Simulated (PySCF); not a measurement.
# C7H6F2O: a tour of settings, part 2 of 2

PySCF 2.14.0. Atoms count from 0.

### 5 Spin-spin couplings: PBE0/cc-pVDZ

Job settings and geometry (Å):

```
{"job": {"kind": "j", "xc": "PBE0", "basis": "cc-pVDZ"}, "charge": 0, "multiplicity": 1}
C     -2.683859    -0.301463    -0.156545
O     -1.693577     0.678988    -0.356186
C     -0.401269     0.345735    -0.139772
C      0.058629    -0.903089     0.266869
C      1.411583    -1.129529     0.458175
C      2.338783    -0.127516     0.251664
C      1.890650     1.118968    -0.153762
F      2.779537     2.105428    -0.360165
C      0.542192     1.361573    -0.349410
F      0.120932     2.575654    -0.743444
H     -2.546809    -1.151287    -0.832058
H     -2.695443    -0.652775     0.879665
H     -3.628499     0.189778    -0.381412
H     -0.638219    -1.707323     0.435447
H      1.743546    -2.106095     0.773583
H      3.394226    -0.288104     0.395939
```

Level: PBE0/cc-pVDZ indirect spin-spin coupling, non-relativistic, gas phase.

Log:

```text
coarse grid: 14584 points
cycle   1  E = -544.5645328735  dE =  1.918e+00  |g| = 7.616e-01  |ddm| = 7.862e+00
cycle   2  E = -544.4291333578  dE =  1.354e-01  |g| = 1.147e+00  |ddm| = 2.777e+00
cycle   3  E = -544.6694269574  dE = -2.403e-01  |g| = 1.141e-01  |ddm| = 1.629e+00
cycle   4  E = -544.6723600658  dE = -2.933e-03  |g| = 3.612e-02  |ddm| = 2.263e-01
cycle   5  E = -544.6726695127  dE = -3.094e-04  |g| = 1.032e-02  |ddm| = 6.860e-02
cycle   6  E = -544.6726911871  dE = -2.167e-05  |g| = 4.495e-03  |ddm| = 2.153e-02
cycle   7  E = -544.6726964351  dE = -5.248e-06  |g| = 1.020e-03  |ddm| = 7.713e-03
final grid: 145104 points
cycle   8  E = -544.6816615093  dE = -4.008e-05  |g| = 1.123e-02  |ddm| = 9.153e-02
cycle   9  E = -544.6816306145  dE =  3.089e-05  |g| = 1.717e-02  |ddm| = 3.917e-02
cycle  10  E = -544.6816884452  dE = -5.783e-05  |g| = 1.621e-03  |ddm| = 2.327e-02
cycle  11  E = -544.6816890597  dE = -6.144e-07  |g| = 3.014e-04  |ddm| = 3.236e-03
cycle  12  E = -544.6816890764  dE = -1.673e-08  |g| = 1.629e-04  |ddm| = 6.731e-04
cycle  13  E = -544.6816890824  dE = -6.024e-09  |g| = 3.566e-05  |ddm| = 2.718e-04
cycle  14  E = -544.6816890827  dE = -2.924e-10  |g| = 1.207e-05  |ddm| = 7.131e-05
converged SCF energy = -544.6816890827

Indirect spin-spin couplings (Hz)
  i      j    bonds     total        FC       PSO       DSO        SD
  0 C    7 F    5      0.734     0.345     0.439    -0.233     0.183
  0 C    9 F    4     -0.481    -0.280     0.065    -0.253    -0.013
  0 C   10 H    1    139.047   138.192     0.029     0.826         -
  0 C   11 H    1    138.987   138.131     0.029     0.827         -
  0 C   12 H    1    137.371   136.588     0.013     0.771         -
  0 C   13 H    4      0.502     0.352    -0.229     0.379         -
  1 O    7 F    4     -1.933    -1.172    -1.229     0.130     0.338
  1 O    9 F    3      0.356    -2.084     3.805    -0.114    -1.250
  1 O   10 H    2     -1.918    -1.375    -0.639     0.096         -
  1 O   11 H    2     -1.893    -1.348    -0.641     0.097         -
  1 O   12 H    2    -11.457   -10.845    -0.641     0.030         -
  1 O   13 H    3     -0.853    -1.015     0.153     0.009         -
  1 O   14 H    4     -0.183    -0.247    -0.113     0.176         -
  1 O   15 H    5      0.539     0.438    -0.079     0.180         -
  2 C    7 F    3     -0.661     0.656     0.697    -0.246    -1.768
  2 C    9 F    2     10.093    20.970   -14.441     0.075     3.490
  2 C   10 H    3      0.647     0.766    -0.173     0.053         -
  2 C   11 H    3      0.705     0.822    -0.175     0.058         -
  2 C   12 H    3      8.049     8.313     0.251    -0.515         -
  2 C   13 H    2     -3.475    -2.373    -1.034    -0.068         -
  2 C   14 H    3      7.718     7.922     0.167    -0.371         -
  2 C   15 H    4     -2.161    -2.013     0.180    -0.328         -
  3 C    7 F    4      6.074     2.723    -0.840    -0.274     4.464
  3 C    9 F    3     -2.856    -1.639     0.873    -0.304    -1.785
  3 C   10 H    4      0.550     0.504    -0.209     0.254         -
  3 C   11 H    4      0.554     0.506    -0.211     0.258         -
  3 C   13 H    1    151.828   150.460     0.247     1.120         -
  3 C   14 H    2     -0.996     0.177    -0.911    -0.262         -
  3 C   15 H    3      6.786     7.081     0.162    -0.456         -
  4 C    7 F    3      2.279     4.688    -0.072    -0.314    -2.023
  4 C    9 F    4      9.504     4.671    -0.356    -0.284     5.474
  4 C   10 H    5     -0.352    -0.320     0.060    -0.092         -
  4 C   11 H    5     -0.349    -0.317     0.059    -0.091         -
  4 C   12 H    5     -0.184    -0.084     0.189    -0.290         -
  4 C   13 H    2     -3.389    -2.172    -0.973    -0.244         -
  4 C   14 H    1    152.498   151.514     0.028     0.956         -
  4 C   15 H    2     -3.039    -1.791    -0.931    -0.317         -
  5 C    7 F    2     17.600    27.423   -13.091    -0.069     3.337
  5 C    9 F    3     -4.482    -2.186     0.268    -0.320    -2.244
  5 C   10 H    6      0.266     0.339     0.082    -0.155         -
  5 C   11 H    6      0.263     0.335     0.081    -0.154         -
  5 C   13 H    3      6.444     6.739     0.151    -0.446         -
  5 C   14 H    2     -1.609    -0.392    -0.936    -0.281         -
  5 C   15 H    1    158.040   156.834     0.152     1.053         -
  6 C    7 F    1   -197.375  -200.788    -2.054     1.133     4.334
  6 C    9 F    2     11.027    22.370   -16.101     0.055     4.704
  6 C   10 H    5     -0.273    -0.224     0.104    -0.153         -
  6 C   11 H    5     -0.270    -0.221     0.103    -0.152         -
  6 C   13 H    4     -2.243    -2.113     0.187    -0.318         -
  6 C   14 H    3      9.242     9.431     0.196    -0.384         -
  6 C   15 H    2     -5.299    -4.207    -0.983    -0.109         -
  7 F    8 C    2     14.173    25.246   -15.839     0.061     4.705
  7 F    9 F    3     -7.026     3.068   -24.047     0.183    13.771
  7 F   10 H    6     -0.396    -0.127     0.512    -0.774    -0.007
  7 F   11 H    6     -0.396    -0.126     0.511    -0.773    -0.008
  7 F   13 H    5     -2.605    -1.681     0.497    -1.362    -0.060
  7 F   14 H    4      3.856     4.546     0.784    -1.324    -0.149
  7 F   15 H    3      2.573     5.545    -2.378     0.067    -0.661
  8 C    9 F    1   -201.498  -209.201     2.278     1.218     4.207
  8 C   12 H    4     -0.451    -0.346     0.166    -0.270         -
  8 C   13 H    3      6.210     6.369     0.197    -0.356         -
  8 C   14 H    4     -2.648    -2.510     0.183    -0.321         -
  8 C   15 H    3      5.374     5.521     0.237    -0.384         -
  9 F   12 H    5     -0.366    -0.089     0.344    -0.571    -0.050
  9 F   13 H    4      5.222     5.878     0.994    -1.430    -0.219
  9 F   14 H    5     -3.407    -2.393     0.524    -1.391    -0.148
  9 F   15 H    4      4.701     5.522     0.868    -1.447    -0.243
 10 H   11 H    2     -7.680    -7.183     1.837    -2.334         -
 10 H   12 H    2    -10.417    -9.841     1.905    -2.481         -
 10 H   13 H    5      0.235    -0.482    -1.465     2.183         -
 10 H   15 H    7     -0.404    -0.128     0.541    -0.817         -
 11 H   12 H    2    -10.445    -9.869     1.903    -2.478         -
 11 H   13 H    5      0.237    -0.483    -1.471     2.191         -
 11 H   15 H    7     -0.402    -0.126     0.540    -0.816         -
 12 H   13 H    5     -0.529    -0.187     0.799    -1.141         -
 12 H   14 H    6     -0.186     0.129     0.714    -1.029         -
 12 H   15 H    7     -0.283     0.053     0.688    -1.024         -
 13 H   14 H    3      5.806     5.905     0.011    -0.110         -
 13 H   15 H    4      0.188     0.779     1.131    -1.722         -
 14 H   15 H    3      5.797     5.965     0.182    -0.350         -
```

It took 37 s on 1 thread of Arm Neoverse V1, shared host; peak memory 0.87 GiB.

This basis has no tight s functions, so the Fermi-contact terms are rough.

Beyond four bonds or across contacts, the largest of 1 Hz or more: F9–H14 -3.4 Hz, F7–H13 -2.6 Hz.

Couplings of 1 Hz or more over one to four bonds, nine at most for each number, with means over like pairs (isotopes 13C, 19F, 1H, 17O):

| pair | bonds | J (Hz) | Fermi contact (Hz) | dihedral (°) |
| --- | --- | --- | --- | --- |
| C8–F9 | 1 | -201.5 | -209.2 | – |
| C6–F7 | 1 | -197.4 | -200.8 | – |
| C5–H15 | 1 | 158.0 | 156.8 | – |
| C4–H14 | 1 | 152.5 | 151.5 | – |
| C3–H13 | 1 | 151.8 | 150.5 | – |
| C0–H10 | 1 | 138.5 | 137.6 | – |
| C5–F7 | 2 | 17.6 | 27.4 | – |
| F7–C8 | 2 | 14.2 | 25.2 | – |
| C6–F9 | 2 | 11.0 | 22.4 | – |
| C2–F9 | 2 | 10.1 | 21.0 | – |
| H10–H11 | 2 | -9.5 | -9.0 | – |
| C6–H15 | 2 | -5.3 | -4.2 | – |
| O1–H10 | 2 | -5.1 | -4.5 | – |
| C2–H13 | 2 | -3.5 | -2.4 | – |
| C4–H13 | 2 | -3.4 | -2.2 | – |
| C6–H14 | 3 | 9.2 | 9.4 | 180 |
| C2–H14 | 3 | 7.7 | 7.9 | -180 |
| F7–F9 | 3 | -7.0 | 3.1 | 0 |
| C3–H15 | 3 | 6.8 | 7.1 | -180 |
| C5–H13 | 3 | 6.4 | 6.7 | 180 |
| C8–H13 | 3 | 6.2 | 6.4 | -180 |
| H13–H14 | 3 | 5.8 | 5.9 | 0 |
| H14–H15 | 3 | 5.8 | 6.0 | 0 |
| C8–H15 | 3 | 5.4 | 5.5 | 180 |
| C4–F9 | 4 | 9.5 | 4.7 | – |
| C3–F7 | 4 | 6.1 | 2.7 | – |
| F9–H13 | 4 | 5.2 | 5.9 | – |
| F9–H15 | 4 | 4.7 | 5.5 | – |
| F7–H14 | 4 | 3.9 | 4.5 | – |
| C8–H14 | 4 | -2.6 | -2.5 | – |
| C6–H13 | 4 | -2.2 | -2.1 | – |
| C2–H15 | 4 | -2.2 | -2.0 | – |
| O1–F7 | 4 | -1.9 | -1.2 | – |

Means hide unlike values in this fixed geometry: O1–H10 from -11.5 to -1.9 Hz. They hold only if the pairs exchange fast.

The spin-dipole term was solved for some atoms only; pairs without it lack that part.

The response was solved for the nuclei of F, H alone, so couplings that need other nuclei can be missing.

Quadrupole couplings from the field gradients of the same density:

```
atom  isotope  eQq/h (MHz)     η
  O1      17O        -11.0  0.67
```

Joined with the shifts from before (PBE0/pcSseg-1, unscaled), the couplings predict the line list below for 600 MHz.

1H NMR δ 7.23 (tt, J = 5.8, 3.6 Hz, 1H), 7.03 (ddd, J = 5.8, 4.7, 2.6 Hz, 1H), 6.61 (ddd, J = 5.8, 5.2, 2.6 Hz, 1H), 3.99 (s, 3H).

### 6 Nuclear shieldings: wB97X-D/3-21G

The job, as its differences from that of step 5:

```diff
@@ -1,2 +1,2 @@
-{"job": {"kind": "j", "xc": "PBE0", "basis": "cc-pVDZ"}, "charge": 0, "multiplicity": 1}
+{"job": {"kind": "nmr", "xc": "wB97X-D", "basis": "3-21G", "pop": false, "scf": {"aux": "def2-universal-jkfit"}}, "charge": 0, "multiplicity": 1}
 C     -2.683859    -0.301463    -0.156545
```

With the program's defaults for keys left out, this is: GIAO wB97X-D/3-21G NMR shielding, non-relativistic, gas phase.

Log:

```text
final grid: 145104 points
cycle   1  E = -541.9519524622  dE =  2.064e+00  |g| = 8.214e-01  |ddm| = 4.545e+00
cycle   2  E = -541.9263729007  dE =  2.558e-02  |g| = 1.003e+00  |ddm| = 2.175e+00
cycle   3  E = -542.0916206705  dE = -1.652e-01  |g| = 4.274e-02  |ddm| = 1.160e+00
cycle   4  E = -542.0919588524  dE = -3.382e-04  |g| = 2.949e-02  |ddm| = 8.262e-02
cycle   5  E = -542.0921739449  dE = -2.151e-04  |g| = 4.861e-03  |ddm| = 3.994e-02
cycle   6  E = -542.0921798375  dE = -5.893e-06  |g| = 2.247e-03  |ddm| = 1.100e-02
cycle   7  E = -542.0921811852  dE = -1.348e-06  |g| = 4.534e-04  |ddm| = 2.601e-03
cycle   8  E = -542.0921812738  dE = -8.858e-08  |g| = 2.337e-04  |ddm| = 1.026e-03
cycle   9  E = -542.0921812980  dE = -2.417e-08  |g| = 5.572e-05  |ddm| = 4.931e-04
cycle  10  E = -542.0921813017  dE = -3.750e-09  |g| = 2.741e-05  |ddm| = 1.804e-04
cycle  11  E = -542.0921813024  dE = -7.340e-10  |g| = 1.067e-05  |ddm| = 8.263e-05
converged SCF energy = -542.0921813024

GIAO shielding tensors (ppm)
atom      isotropic    diamagn.    paramagn.     s11        s22        s33       span
  0 C      159.440     245.417     -85.977    133.266    143.064    201.990     68.724
  1 O      276.051     395.422    -119.372    184.125    294.546    349.481    165.356
  2 C       70.289     248.393    -178.104     19.476     49.650    141.742    122.266
  3 C      111.059     252.618    -141.559     37.561     97.450    198.164    160.603
  4 C       97.846     252.699    -154.853      9.107     83.046    201.386    192.279
  5 C      107.227     256.156    -148.929     36.216     96.450    189.015    152.800
  6 C       65.757     249.692    -183.935     12.890     62.615    121.766    108.876
  7 F      346.053     461.338    -115.285    270.233    311.158    456.768    186.535
  8 C       74.088     244.709    -170.621     39.040     60.550    122.674     83.634
  9 F      371.089     463.641     -92.552    303.009    313.924    496.335    193.326
 10 H       29.387      29.147       0.240     25.717     26.766     35.676      9.959
 11 H       29.391      29.149       0.243     25.721     26.787     35.666      9.945
 12 H       28.463      28.980      -0.517     23.612     26.855     34.921     11.309
 13 H       26.971      31.638      -4.667     22.863     27.785     30.265      7.402
 14 H       26.232      29.927      -3.695     23.099     27.391     28.207      5.108
 15 H       26.736      30.349      -3.613     23.829     27.379     29.001      5.172
```

Run time: 14 s. Hardware: 1 thread of Arm Neoverse V1, shared host; peak memory 0.61 GiB.

This run: δ C6 144.5, C2 140.0, C8 136.2, C4 112.5, H14 7.13, H15 6.62 ppm.

### 7 Run by run: NMR shifts

Shifts (ppm) of some atoms, chosen among heavy atoms and hydrogens apart, means over like atoms, with basis size and wall time:

```csv
run,C6,C2,C8,C4,H15,H10,O1,functions,time
PBE0/pcSseg-1,161.9,157.6,151.4,127.7,7.03,3.99,94.0,200,31 s
wB97X-D/3-21G,144.5,140.0,136.2,112.5,6.62,4.28,56.4,102,14 s
```

### 8 Summary of results

This closing draws on all 2 parts.

```
                                                              quantity                                               value
                                13C shifts against TMS (PBE0/pcSseg-1)  161.9, 157.6, 151.4, 127.7, 115.1, 109.8, 56.3 ppm
1H shifts against TMS (PBE0/pcSseg-1, means over atoms taken as alike)                          7.23, 7.03, 6.61, 3.99 ppm
                                17O shifts against H2O (PBE0/pcSseg-1)                                            94.0 ppm
                              19F shifts against CFCl3 (PBE0/pcSseg-1)                                  -144.2, -170.8 ppm
                                       lowest singlet (PBE0/def2-SVPD)                         5.32 eV (233 nm), f = 0.009
                              brightest single state of those computed                         state 6, 6.78 eV, f = 0.387
                                                        lowest triplet                                             4.03 eV
                          largest coupling of the table (PBE0/cc-pVDZ)                            1J(C,F) C8–F9, -201.5 Hz
                                              range of the shift of O1                                    56.4 to 94.0 ppm
                                         property runs in this session     5, of which 0 failed and 1 gave unsound results
```

What this shows: Single values in the summary come from the first sound run of each kind (PBE0/pcSseg-1; PBE0/def2-SVPD; PBE0/cc-pVDZ), which need not be the best level. At PBE0/pcSseg-1: The widest tensor belongs to C4: span 229 ppm, with a paramagnetic part of -196 ppm. NICS(1)zz of -26 ppm above the planar ring from C2 marks a diatropic (aromatic) ring current. The first singlet state (HOMO→LUMO 0.42, HOMO→LUMO+1 0.24) lies at 5.32 eV and is weak; of the 6 states computed, the strongest absorption comes from state 6 at 6.78 eV (the last computed, so partners may be missing). The lowest triplet lies 1.28 eV below the lowest singlet (triplets in Tamm-Dancoff, singlets in full TDDFT). Of the pairs tabulated at PBE0/cc-pVDZ, C8–F9 couples most strongly (-201.5 Hz; Fermi contact -209.2 Hz). Couplings across rotatable bonds belong to this one conformer; where others are populated, the observed values are averages. Density functionals describe couplings to fluorine poorly, F–F couplings above all, so those rows are rough. In ppm, O1 moves most: its shift spreads over 37.5 ppm, from 56.4 (wB97X-D/3-21G) to 94.0 (PBE0/pcSseg-1). Couplings from bases without tight functions are rough.
